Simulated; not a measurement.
# Y3Pd2: a trial structure relaxed, part 4 of 4

Aim: relax Y3Pd2 from this start, corundum type (R-3c, No. 167), and see where it ends.

DFT PBE, scalar-relativistic, plane waves, PAW. The steps go on from the part before.

## Step 5: Changed: hubbard.sites [{species: Y, l: d, u_eff: 1.0}], hubbard.double_counting fll

File input.yaml:

```yaml
crystal:
  lattice:
    - [3.4646049727, 2.0002906136, 6.4431786833]
    - [-3.4646049727, 2.0002906136, 6.4431786833]
    - [0.0, -4.0005812273, 6.4431786832]
  atoms:
    - { symbol: "Y", position: [0.6204948974, 0.8795051026, 0.25] }
    - { symbol: "Y", position: [0.25, 0.6204948974, 0.8795051026] }
    - { symbol: "Y", position: [0.8795051026, 0.25, 0.6204948974] }
    - { symbol: "Y", position: [0.3795051026, 0.1204948974, 0.75] }
    - { symbol: "Y", position: [0.75, 0.3795051026, 0.1204948974] }
    - { symbol: "Y", position: [0.1204948974, 0.75, 0.3795051026] }
    - { symbol: Pd, position: [0.3212629563, 0.3212629563, 0.3212629563] }
    - { symbol: Pd, position: [0.1787370437, 0.1787370437, 0.1787370437] }
    - { symbol: Pd, position: [0.6787370437, 0.6787370437, 0.6787370437] }
    - { symbol: Pd, position: [0.8212629563, 0.8212629563, 0.8212629563] }
basis:
  ecutwfc: 420
kpoints:
  mp_grid: { grid: [6, 6, 6] }
hamiltonian:
  xc: pbe
  hubbard: { sites: [{ species: "Y", l: d, u_eff: 1.0 }], double_counting: fll }
scf:
  occupations: { method: gaussian, width: 0.1 }
output:
  forces: true
  eigenvalues: true
  stress: true
```

On the command line:

```sh
$ dft run input.yaml --threads 1 --pin off --max-ram 2560MiB --backend cpu --events-out ev --progress --plain --runs-dir out
```

What it wrote, cut to the lines that bear on the results:

```text
Warning: RAYON_NUM_THREADS=1 ignored (pool sized by the plan → 1); use --threads N
Y: projections on atomic orbitals take those of the free atom [Ar 3d10] 4s2 4p6 4d1 5s2, of charge +0.00 (hamiltonian.pseudopotentials.projection_atoms); the dataset's partial waves leave at most 3.7e-6 of an orbital's norm unspanned inside its sphere
[...]
  atom   5  Y      0.00072503    -0.00125578    -0.00000000
  atom   6  Y      0.00072503     0.00125578     0.00000000
  atom   7  Pd    -0.00000000    -0.00000000     0.01693708
  atom   8  Pd    -0.00000000     0.00000000    -0.01693708
[...]
--- Stress (GPa, compression-positive) ---
        1.267587       0.000000       0.000000
        0.000000       1.267587       0.000000
        0.000000       0.000000       1.144092
  P = ⅓ Tr σ = 1.2264 GPa (12.264 kbar)
--- Band table (eV; the first three rows and the last of 32) ---
[...]
Occupation matrices written to <dir>
```

Wall time 76 s (1 thread of Arm Neoverse V1, shared host); peak memory 1.3 GiB.

| run | ending | energy change | pressure (GPa) | gap (eV) | force (eV/Å) | cycles | time |
| --- | --- | --- | --- | --- | --- | --- | --- |
| step 4 | converged | 0 | 0.0 | 0.00 | 0.00 | - | 3.9 min |
| variant | converged | +496.8 meV/atom (U changed: no physical gain or loss) | 1.2 | 0.00 | 0.02 | 12 | 76 s |

Changing the Hubbard U moves the energy by +496.8 meV/atom, and the pressure goes from 0.0 to 1.2 GPa. The U term adds an energy of its own, so the shift says nothing about which run is better.

## Step 6: Results

The summary covers parts 1 to 4. Changes of volume or cell count from the first structure of part 1.

Formation energies count from the elements, computed with the same settings in runs not shown here.

| quantity | value |
| --- | --- |
| cell (conventional) | a = 6.929 Å, b = 6.929 Å, c = 19.330 Å, α = 90.00°, β = 90.00°, γ = 120.00° |
| space group | R-3c (No. 167) |
| volume | 26.79 Å³/atom |
| gap on the mesh | none (metal) |
| formation energy from the elements | -0.616 eV/atom |

What this shows: The space group stayed R-3c, and from the first guess the volume went from 24.81 to 26.79 Å³/atom. With -0.62 eV/atom it lies under the elements, which doesn't yet make it stable against other compounds of them.
